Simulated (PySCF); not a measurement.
# C₃H₁₀Si: core binding energies at several levels of theory

Aim: compute the core binding energies of C₃H₁₀Si (`CCC[SiH3]`) at several levels, and see how far they spread and what each costs.

Computed with PySCF 2.14.0, with density-fitted response routines of our own, on a single molecule in the gas phase. Atoms are numbered from 0 throughout.

## (1) Starting geometry

14 atoms, charge 0, multiplicity 1; geometry from: GFN2-xTB. The atoms were then displaced at random by about 0.01 Å, so the start is not that level's minimum.

Bonds of the start (Å): C0–C1 1.50, C1–C2 1.52, C2–Si3 1.95, C0–H4 1.07, C0–H5 1.11, C0–H6 1.11, C1–H7 1.11, C1–H8 1.11, C2–H9 1.07, C2–H10 1.09, Si3–H11 1.46, Si3–H12 1.45, Si3–H13 1.43.

## (2) Optimising the geometry at PBE0-D3(BJ)/def2-SVP

The job: settings as JSON, then the geometry in Å.

```
{"job": {"xc": "PBE0", "basis": "def2-SVP", "d3": "d3bj", "grid": 1, "shake": 0.01, "kind": "geom"}, "charge": 0, "multiplicity": 1}
C     -2.036410     0.165730    -0.055370
C     -0.619040     0.411500     0.374040
C      0.344400    -0.435660    -0.439480
Si     2.210220    -0.180240     0.078390
H     -2.339090    -0.858700     0.063280
H     -2.186240     0.451440    -1.112570
H     -2.727030     0.803600     0.527120
H     -0.346060     1.477800     0.251630
H     -0.517060     0.179770     1.456680
H      0.242900    -0.199410    -1.480910
H      0.082970    -1.488440    -0.311520
H      2.556440     1.222030    -0.101210
H      2.314710    -0.530500     1.482850
H      3.012150    -1.034000    -0.740690
```

The run is started by

```
OMP_NUM_THREADS=1 python probes_run.py task.json out
```

This one command runs all jobs of the session in turn.

Log:

```text
step   0  E = -409.37671364  max force = 0.045241
step   1  E = -409.38367810  max force = 0.005558
step   2  E = -409.38387682  max force = 0.000802
step   3  E = -409.38388354  max force = 0.000204
optimisation converged
```

Run time: 17 s. Hardware: 1 thread of Arm Neoverse V1, shared host; peak memory 0.44 GiB.

Along the way:

| step | energy from step 0 (eV) | largest force component (eV/Å) |
| --- | --- | --- |
| 0 | 0.0000 | 2.3264 |
| 1 | -0.1895 | 0.2858 |
| 2 | -0.1949 | 0.0412 |
| 3 | -0.1951 | 0.0105 |

Close pairs (by a distance rule), those that changed most:

| bond | before (Å) | after (Å) | change (Å) |
| --- | --- | --- | --- |
| C2–Si3 | 1.953 | 1.886 | -0.068 |
| Si3–H13 | 1.429 | 1.496 | +0.067 |
| Si3–H12 | 1.451 | 1.497 | +0.046 |
| Si3–H11 | 1.456 | 1.497 | +0.042 |
| C2–H9 | 1.073 | 1.105 | +0.032 |
| C0–H4 | 1.075 | 1.102 | +0.027 |
| C0–C1 | 1.501 | 1.522 | +0.020 |
| C2–H10 | 1.092 | 1.105 | +0.013 |

The end geometry stands in the next job.

| at the end point | value |
| --- | --- |
| point group (found at 0.08 Å tolerance) | Cs |
| rotational constants (GHz, main isotopes) | 20.174, 2.235, 2.143 |
| dipole moment (D) | 0.87 |

## (3) Core-electron binding energies: SCAN, X2C

The job: settings as JSON, then the geometry in Å.

```
{"job": {"kind": "xps"}, "charge": 0, "multiplicity": 1}
C     -1.867384     0.061543    -0.147532
C     -0.423927     0.227494     0.304577
C      0.561011    -0.625426    -0.494192
Si     2.357567    -0.465131     0.055518
H     -2.198284    -0.984283    -0.043205
H     -1.987009     0.339826    -1.207051
H     -2.552821     0.689019     0.443033
H     -0.136150     1.290890     0.228664
H     -0.344940    -0.024480     1.376810
H      0.506921    -0.368271    -1.567145
H      0.280511    -1.692340    -0.429363
H      2.830577     0.947466    -0.093825
H      2.500713    -0.852642     1.494420
H      3.243837    -1.349076    -0.763454
```

With the program's defaults for keys left out, this is: delta-SCF UKS SCAN, pcX-2 on the ionised atom, pcseg-1 elsewhere, spin-free X2C.

Log:

```text
ground state, core basis on atom 0 (C), 141 functions
  cycle   1  E = -410.26838554  |g| = 4.80e-01
  cycle   2  E = -410.20202979  |g| = 6.79e-01
  cycle   3  E = -410.33190585  |g| = 4.53e-02
  cycle   4  E = -410.33245226  |g| = 1.86e-02
  cycle   5  E = -410.33252845  |g| = 7.40e-03
  cycle   6  E = -410.33253932  |g| = 1.16e-03
  cycle   7  E = -410.33254136  |g| = 5.02e-04
  cycle   8  E = -410.33253967  |g| = 1.26e-04
  E(ground) = -410.36969776 Eh
hole in C 1s of atom 0
  cycle   1  E = -399.09734654  |g| = 1.50e+00
  cycle   2  E = -398.54103372  |g| = 1.74e+00
  cycle   3  E = -399.61851356  |g| = 3.04e-01
  cycle   4  E = -399.65177663  |g| = 8.31e-02
  cycle   5  E = -399.65442695  |g| = 3.98e-02
  cycle   6  E = -399.65520782  |g| = 7.24e-03
  cycle   7  E = -399.65523454  |g| = 3.86e-03
  cycle   8  E = -399.65524363  |g| = 1.30e-03
  cycle   9  E = -399.65524605  |g| = 7.81e-04
  cycle  10  E = -399.65524577  |g| = 1.79e-04
  E(ion) = -399.69152508 Eh   <S^2> = 0.7680   hole on atom = 1.000   binding energy = 290.568 eV
ground state, core basis on atom 1 (C), 141 functions
  cycle   1  E = -410.33324996  |g| = 5.85e-02
  cycle   2  E = -410.33320621  |g| = 2.35e-02
  cycle   3  E = -410.33324694  |g| = 1.96e-02
  cycle   4  E = -410.33334390  |g| = 6.99e-04
  cycle   5  E = -410.33334260  |g| = 1.55e-04
  E(ground) = -410.37060504 Eh
hole in C 1s of atom 1
  cycle   1  E = -399.08448765  |g| = 1.51e+00
  cycle   2  E = -398.36876510  |g| = 1.86e+00
  cycle   3  E = -399.60764147  |g| = 3.26e-01
  cycle   4  E = -399.64963142  |g| = 6.79e-02
  cycle   5  E = -399.65122570  |g| = 2.28e-02
  cycle   6  E = -399.65145505  |g| = 9.72e-03
  cycle   7  E = -399.65150720  |g| = 3.04e-03
  cycle   8  E = -399.65151369  |g| = 1.33e-03
  cycle   9  E = -399.65151502  |g| = 8.83e-04
  cycle  10  E = -399.65151671  |g| = 1.82e-04
  E(ion) = -399.68773988 Eh   <S^2> = 0.7697   hole on atom = 1.000   binding energy = 290.696 eV
ground state, core basis on atom 2 (C), 141 functions
  cycle   1  E = -410.33332538  |g| = 5.83e-02
  cycle   2  E = -410.33328082  |g| = 2.26e-02
  cycle   3  E = -410.33329965  |g| = 2.06e-02
  cycle   4  E = -410.33340774  |g| = 1.63e-03
  cycle   5  E = -410.33340671  |g| = 2.94e-04
  E(ground) = -410.37082305 Eh
hole in C 1s of atom 2
  cycle   1  E = -399.09537661  |g| = 1.51e+00
  cycle   2  E = -398.36964878  |g| = 1.85e+00
  cycle   3  E = -399.62572529  |g| = 3.29e-01
  cycle   4  E = -399.66844209  |g| = 8.16e-02
  cycle   5  E = -399.67080941  |g| = 3.37e-02
  cycle   6  E = -399.67135701  |g| = 7.39e-03
  cycle   7  E = -399.67139184  |g| = 2.00e-03
  cycle   8  E = -399.67139462  |g| = 9.31e-04
  cycle   9  E = -399.67139515  |g| = 6.20e-04
  cycle  10  E = -399.67139610  |g| = 1.15e-04
  E(ion) = -399.70748353 Eh   <S^2> = 0.7685   hole on atom = 1.000   binding energy = 290.164 eV
ground state, core basis on atom 3 (Si), 152 functions
  cycle   1  E = -410.42655696  |g| = 2.87e-01
  cycle   2  E = -410.42662155  |g| = 3.61e-02
  cycle   3  E = -410.42660390  |g| = 2.74e-02
  cycle   4  E = -410.42672315  |g| = 6.97e-03
  cycle   5  E = -410.42673662  |g| = 7.58e-04
  cycle   6  E = -410.42673728  |g| = 1.33e-04
  E(ground) = -410.42228940 Eh
hole in Si 1s of atom 3
  cycle   1  E = -341.51365600  |g| = 4.35e+00
  cycle   2  E = -341.79212450  |g| = 2.04e+00
  cycle   3  E = -342.36252966  |g| = 6.02e-01
  cycle   4  E = -342.53933101  |g| = 2.31e-01
  cycle   5  E = -342.56720807  |g| = 7.29e-02
  cycle   6  E = -342.56979017  |g| = 2.33e-02
  cycle   7  E = -342.57006055  |g| = 7.89e-03
  cycle   8  E = -342.57008761  |g| = 3.31e-03
  cycle   9  E = -342.57009330  |g| = 5.39e-04
  cycle  10  E = -342.57009299  |g| = 1.63e-04
  E(ion) = -342.57365681 Eh   <S^2> = 0.7524   hole on atom = 1.000   binding energy = 1846.255 eV
hole in Si 2p of atom 3
  cycle   1  E = -406.17265165  |g| = 1.23e+00
  cycle   2  E = -406.13705189  |g| = 1.01e+00
  cycle   3  E = -406.47192638  |g| = 1.91e-01
  cycle   4  E = -406.49021083  |g| = 8.48e-02
  cycle   5  E = -406.49370812  |g| = 2.91e-02
  cycle   6  E = -406.49418919  |g| = 5.93e-03
  cycle   7  E = -406.49420371  |g| = 3.07e-03
  cycle   8  E = -406.49420873  |g| = 5.54e-04
  cycle   9  E = -406.49420932  |g| = 2.05e-04
  E(ion) = -406.50145321 Eh   <S^2> = 0.7524   hole on atom = 1.002   binding energy = 106.691 eV
  2p3/2 = 106.492 eV   2p1/2 = 107.115 eV
```

It took 31 s on 1 thread of Arm Neoverse V1, shared host; peak memory 0.53 GiB.

Binding energies by hole, beside the orbital energy of the ground state; the difference holds orbital relaxation and, for a density functional, its self-interaction error:

| hole | stands for | environment | ΔSCF (eV; 2p as the shell's mean) | −ε (eV) | ⟨S²⟩ |
| --- | --- | --- | --- | --- | --- |
| C1s on C0 | C0 | methyl carbon | 290.57 | 273.4 | 0.768 |
| C1s on C1 | C1 | sp3 CH2 | 290.70 | 273.7 | 0.770 |
| C1s on C2 | C2 | sp3 CH2 bonded to Si | 290.16 | 273.4 | 0.768 |
| Si1s on Si3 | Si3 | silicon bonded to C, 3 H | 1846.26 | 1793.0 | 0.752 |
| Si2p on Si3 | Si3 | silicon bonded to C, 3 H | 106.70 | 95.9 | 0.752 |

With the spin-orbit splitting: Si3 2p3/2 106.49, 2p1/2 107.12 eV. The table gives each 2p level as the mean over the whole 2p shell (two parts 2p3/2, one part 2p1/2), which differs a little from the single hole in the log.

## (4) Core holes by ΔSCF: B3LYP, X2C

Settings changed since step 3:

```diff
@@ -1,2 +1,2 @@
-{"job": {"kind": "xps"}, "charge": 0, "multiplicity": 1}
+{"job": {"kind": "xps", "xc": "B3LYP"}, "charge": 0, "multiplicity": 1}
 C     -1.867384     0.061543    -0.147532
```

With the program's defaults for keys left out, this is: delta-SCF UKS B3LYP, pcX-2 on the ionised atom, pcseg-1 elsewhere, spin-free X2C.

Log:

```text
ground state, core basis on atom 0 (C), 141 functions
  cycle   1  E = -410.39506529  |g| = 3.90e-01
  cycle   2  E = -410.36852897  |g| = 5.02e-01
  cycle   3  E = -410.43653506  |g| = 3.10e-02
  cycle   4  E = -410.43674100  |g| = 1.64e-02
  cycle   5  E = -410.43680360  |g| = 3.88e-03
  cycle   6  E = -410.43680710  |g| = 5.33e-04
  cycle   7  E = -410.43680721  |g| = 1.86e-04
  E(ground) = -410.43652263 Eh
hole in C 1s of atom 0
  cycle   1  E = -399.20423939  |g| = 1.51e+00
  cycle   2  E = -398.77196263  |g| = 1.67e+00
  cycle   3  E = -399.72902472  |g| = 2.50e-01
  cycle   4  E = -399.75272962  |g| = 5.69e-02
  cycle   5  E = -399.75413683  |g| = 2.34e-02
  cycle   6  E = -399.75441929  |g| = 3.24e-03
  cycle   7  E = -399.75442780  |g| = 1.42e-03
  cycle   8  E = -399.75442829  |g| = 6.49e-04
  cycle   9  E = -399.75442922  |g| = 2.90e-04
  E(ion) = -399.75416848 Eh   <S^2> = 0.7599   hole on atom = 1.000   binding energy = 290.682 eV
ground state, core basis on atom 1 (C), 141 functions
  cycle   1  E = -410.43709666  |g| = 4.23e-02
  cycle   2  E = -410.43707527  |g| = 1.66e-02
  cycle   3  E = -410.43708838  |g| = 1.44e-02
  cycle   4  E = -410.43714141  |g| = 7.47e-04
  cycle   5  E = -410.43714066  |g| = 2.05e-04
  E(ground) = -410.43702788 Eh
hole in C 1s of atom 1
  cycle   1  E = -399.19240390  |g| = 1.52e+00
  cycle   2  E = -398.63423530  |g| = 1.78e+00
  cycle   3  E = -399.72204737  |g| = 2.65e-01
  cycle   4  E = -399.75005549  |g| = 4.61e-02
  cycle   5  E = -399.75092395  |g| = 1.50e-02
  cycle   6  E = -399.75104183  |g| = 3.34e-03
  cycle   7  E = -399.75105065  |g| = 1.18e-03
  cycle   8  E = -399.75105142  |g| = 4.20e-04
  E(ion) = -399.75091667 Eh   <S^2> = 0.7601   hole on atom = 1.000   binding energy = 290.784 eV
ground state, core basis on atom 2 (C), 141 functions
  cycle   1  E = -410.43717515  |g| = 4.22e-02
  cycle   2  E = -410.43715024  |g| = 1.71e-02
  cycle   3  E = -410.43716649  |g| = 1.49e-02
  cycle   4  E = -410.43722001  |g| = 7.45e-04
  cycle   5  E = -410.43722122  |g| = 1.65e-04
  E(ground) = -410.43707675 Eh
hole in C 1s of atom 2
  cycle   1  E = -399.20397067  |g| = 1.52e+00
  cycle   2  E = -398.62605268  |g| = 1.78e+00
  cycle   3  E = -399.74257951  |g| = 2.65e-01
  cycle   4  E = -399.77065018  |g| = 5.61e-02
  cycle   5  E = -399.77191654  |g| = 2.19e-02
  cycle   6  E = -399.77216403  |g| = 2.68e-03
  cycle   7  E = -399.77217034  |g| = 9.66e-04
  cycle   8  E = -399.77217103  |g| = 4.53e-04
  E(ion) = -399.77199519 Eh   <S^2> = 0.7601   hole on atom = 1.000   binding energy = 290.212 eV
ground state, core basis on atom 3 (Si), 152 functions
  cycle   1  E = -410.50349986  |g| = 1.64e-01
  cycle   2  E = -410.50358711  |g| = 3.62e-02
  cycle   3  E = -410.50362697  |g| = 2.19e-02
  cycle   4  E = -410.50370201  |g| = 6.09e-03
  cycle   5  E = -410.50371142  |g| = 4.73e-04
  E(ground) = -410.50351366 Eh
hole in Si 1s of atom 3
  cycle   1  E = -341.62732426  |g| = 4.39e+00
  cycle   2  E = -342.04573296  |g| = 1.96e+00
  cycle   3  E = -342.57711344  |g| = 5.01e-01
  cycle   4  E = -342.68382431  |g| = 1.85e-01
  cycle   5  E = -342.70201824  |g| = 5.22e-02
  cycle   6  E = -342.70348901  |g| = 7.31e-03
  cycle   7  E = -342.70351503  |g| = 2.66e-03
  cycle   8  E = -342.70351944  |g| = 5.51e-04
  cycle   9  E = -342.70351935  |g| = 1.61e-04
  E(ion) = -342.70334419 Eh   <S^2> = 0.7518   hole on atom = 1.000   binding energy = 1844.937 eV
hole in Si 2p of atom 3
  cycle   1  E = -406.25588758  |g| = 1.22e+00
  cycle   2  E = -406.30830425  |g| = 9.37e-01
  cycle   3  E = -406.57205135  |g| = 1.30e-01
  cycle   4  E = -406.58001107  |g| = 6.51e-02
  cycle   5  E = -406.58210221  |g| = 1.89e-02
  cycle   6  E = -406.58230817  |g| = 2.21e-03
  cycle   7  E = -406.58231042  |g| = 9.28e-04
  cycle   8  E = -406.58231116  |g| = 3.30e-04
  E(ion) = -406.58213885 Eh   <S^2> = 0.7524   hole on atom = 1.002   binding energy = 106.706 eV
  2p3/2 = 106.512 eV   2p1/2 = 107.131 eV
```

Wall time 32 s (1 thread of Arm Neoverse V1, shared host); peak memory 0.62 GiB.

The holes in one table. −ε is the ground-state orbital energy:

| hole | stands for | environment | ΔSCF (eV; 2p as the shell's mean) | −ε (eV) | ⟨S²⟩ |
| --- | --- | --- | --- | --- | --- |
| C1s on C0 | C0 | methyl carbon | 290.68 | 276.7 | 0.760 |
| C1s on C1 | C1 | sp3 CH2 | 290.78 | 277.1 | 0.760 |
| C1s on C2 | C2 | sp3 CH2 bonded to Si | 290.21 | 276.8 | 0.760 |
| Si1s on Si3 | Si3 | silicon bonded to C, 3 H | 1844.94 | 1802.6 | 0.752 |
| Si2p on Si3 | Si3 | silicon bonded to C, 3 H | 106.72 | 98.5 | 0.752 |

With the spin-orbit splitting: Si3 2p3/2 106.51, 2p1/2 107.13 eV. The table gives each 2p level as the mean over the whole 2p shell (two parts 2p3/2, one part 2p1/2), which differs a little from the single hole in the log.

## (5) Core-electron binding energies: PBE0, X2C

Settings changed since step 4:

```diff
@@ -1,2 +1,2 @@
-{"job": {"kind": "xps", "xc": "B3LYP"}, "charge": 0, "multiplicity": 1}
+{"job": {"kind": "xps", "xc": "PBE0"}, "charge": 0, "multiplicity": 1}
 C     -1.867384     0.061543    -0.147532
```

Method: delta-SCF UKS PBE0, pcX-2 on the ionised atom, pcseg-1 elsewhere, spin-free X2C.

Log:

```text
ground state, core basis on atom 0 (C), 141 functions
  cycle   1  E = -410.09716361  |g| = 3.31e-01
  cycle   2  E = -410.08657416  |g| = 3.89e-01
  cycle   3  E = -410.12708041  |g| = 2.46e-02
  cycle   4  E = -410.12720234  |g| = 1.35e-02
  cycle   5  E = -410.12724618  |g| = 2.66e-03
  cycle   6  E = -410.12724617  |g| = 4.24e-04
  E(ground) = -410.12706435 Eh
hole in C 1s of atom 0
  cycle   1  E = -398.91674998  |g| = 1.51e+00
  cycle   2  E = -398.61431834  |g| = 1.55e+00
  cycle   3  E = -399.44276808  |g| = 2.38e-01
  cycle   4  E = -399.46470959  |g| = 4.89e-02
  cycle   5  E = -399.46576621  |g| = 1.95e-02
  cycle   6  E = -399.46596681  |g| = 3.18e-03
  cycle   7  E = -399.46597626  |g| = 1.44e-03
  cycle   8  E = -399.46597908  |g| = 6.02e-04
  cycle   9  E = -399.46597901  |g| = 2.69e-04
  E(ion) = -399.46580834 Eh   <S^2> = 0.7630   hole on atom = 1.000   binding energy = 290.108 eV
ground state, core basis on atom 1 (C), 141 functions
  cycle   1  E = -410.12813193  |g| = 5.82e-02
  cycle   2  E = -410.12812137  |g| = 1.48e-02
  cycle   3  E = -410.12812014  |g| = 1.48e-02
  cycle   4  E = -410.12817310  |g| = 7.43e-04
  cycle   5  E = -410.12817309  |g| = 1.38e-04
  E(ground) = -410.12813152 Eh
hole in C 1s of atom 1
  cycle   1  E = -398.90402837  |g| = 1.52e+00
  cycle   2  E = -398.48431027  |g| = 1.65e+00
  cycle   3  E = -399.43418128  |g| = 2.56e-01
  cycle   4  E = -399.46063068  |g| = 4.06e-02
  cycle   5  E = -399.46133099  |g| = 1.23e-02
  cycle   6  E = -399.46141297  |g| = 3.31e-03
  cycle   7  E = -399.46142253  |g| = 1.30e-03
  cycle   8  E = -399.46142397  |g| = 4.35e-04
  E(ion) = -399.46135114 Eh   <S^2> = 0.7634   hole on atom = 1.000   binding energy = 290.258 eV
ground state, core basis on atom 2 (C), 141 functions
  cycle   1  E = -410.12814170  |g| = 5.86e-02
  cycle   2  E = -410.12812363  |g| = 1.73e-02
  cycle   3  E = -410.12813293  |g| = 1.63e-02
  cycle   4  E = -410.12819665  |g| = 5.57e-04
  cycle   5  E = -410.12819667  |g| = 1.16e-04
  E(ground) = -410.12813337 Eh
hole in C 1s of atom 2
  cycle   1  E = -398.91362700  |g| = 1.52e+00
  cycle   2  E = -398.47398647  |g| = 1.66e+00
  cycle   3  E = -399.45366691  |g| = 2.55e-01
  cycle   4  E = -399.48021468  |g| = 4.94e-02
  cycle   5  E = -399.48122324  |g| = 1.84e-02
  cycle   6  E = -399.48139913  |g| = 2.78e-03
  cycle   7  E = -399.48140694  |g| = 1.09e-03
  cycle   8  E = -399.48140868  |g| = 4.40e-04
  E(ion) = -399.48129070 Eh   <S^2> = 0.7634   hole on atom = 1.000   binding energy = 289.715 eV
ground state, core basis on atom 3 (Si), 152 functions
  cycle   1  E = -410.19313290  |g| = 2.08e-01
  cycle   2  E = -410.19317001  |g| = 2.91e-02
  cycle   3  E = -410.19315312  |g| = 2.52e-02
  cycle   4  E = -410.19328760  |g| = 4.66e-03
  cycle   5  E = -410.19329297  |g| = 2.75e-04
  E(ground) = -410.19317126 Eh
hole in Si 1s of atom 3
  cycle   1  E = -341.34923169  |g| = 4.38e+00
  cycle   2  E = -341.86987315  |g| = 1.83e+00
  cycle   3  E = -342.33212221  |g| = 4.35e-01
  cycle   4  E = -342.41153105  |g| = 1.55e-01
  cycle   5  E = -342.42436134  |g| = 4.05e-02
  cycle   6  E = -342.42523695  |g| = 5.58e-03
  cycle   7  E = -342.42525253  |g| = 1.99e-03
  cycle   8  E = -342.42525402  |g| = 4.58e-04
  E(ion) = -342.42514084 Eh   <S^2> = 0.7519   hole on atom = 1.000   binding energy = 1844.062 eV
hole in Si 2p of atom 3
  cycle   1  E = -405.95951224  |g| = 1.22e+00
  cycle   2  E = -406.05579504  |g| = 8.62e-01
  cycle   3  E = -406.27702388  |g| = 1.16e-01
  cycle   4  E = -406.28338040  |g| = 5.58e-02
  cycle   5  E = -406.28492669  |g| = 1.55e-02
  cycle   6  E = -406.28506425  |g| = 1.94e-03
  cycle   7  E = -406.28506642  |g| = 8.85e-04
  cycle   8  E = -406.28506709  |g| = 3.39e-04
  E(ion) = -406.28495426 Eh   <S^2> = 0.7529   hole on atom = 1.002   binding energy = 106.348 eV
  2p3/2 = 106.154 eV   2p1/2 = 106.770 eV
```

Run time: 30 s. Hardware: 1 thread of Arm Neoverse V1, shared host; peak memory 0.62 GiB.

The holes in one table. −ε is the ground-state orbital energy:

| hole | stands for | environment | ΔSCF (eV; 2p as the shell's mean) | −ε (eV) | ⟨S²⟩ |
| --- | --- | --- | --- | --- | --- |
| C1s on C0 | C0 | methyl carbon | 290.11 | 278.1 | 0.763 |
| C1s on C1 | C1 | sp3 CH2 | 290.26 | 278.4 | 0.763 |
| C1s on C2 | C2 | sp3 CH2 bonded to Si | 289.72 | 278.2 | 0.763 |
| Si1s on Si3 | Si3 | silicon bonded to C, 3 H | 1844.06 | 1806.3 | 0.752 |
| Si2p on Si3 | Si3 | silicon bonded to C, 3 H | 106.36 | 99.2 | 0.753 |

With the spin-orbit splitting: Si3 2p3/2 106.15, 2p1/2 106.77 eV. The table gives each 2p level as the mean over the whole 2p shell (two parts 2p3/2, one part 2p1/2), which differs a little from the single hole in the log.

(Part 1 of 3 ends here.)
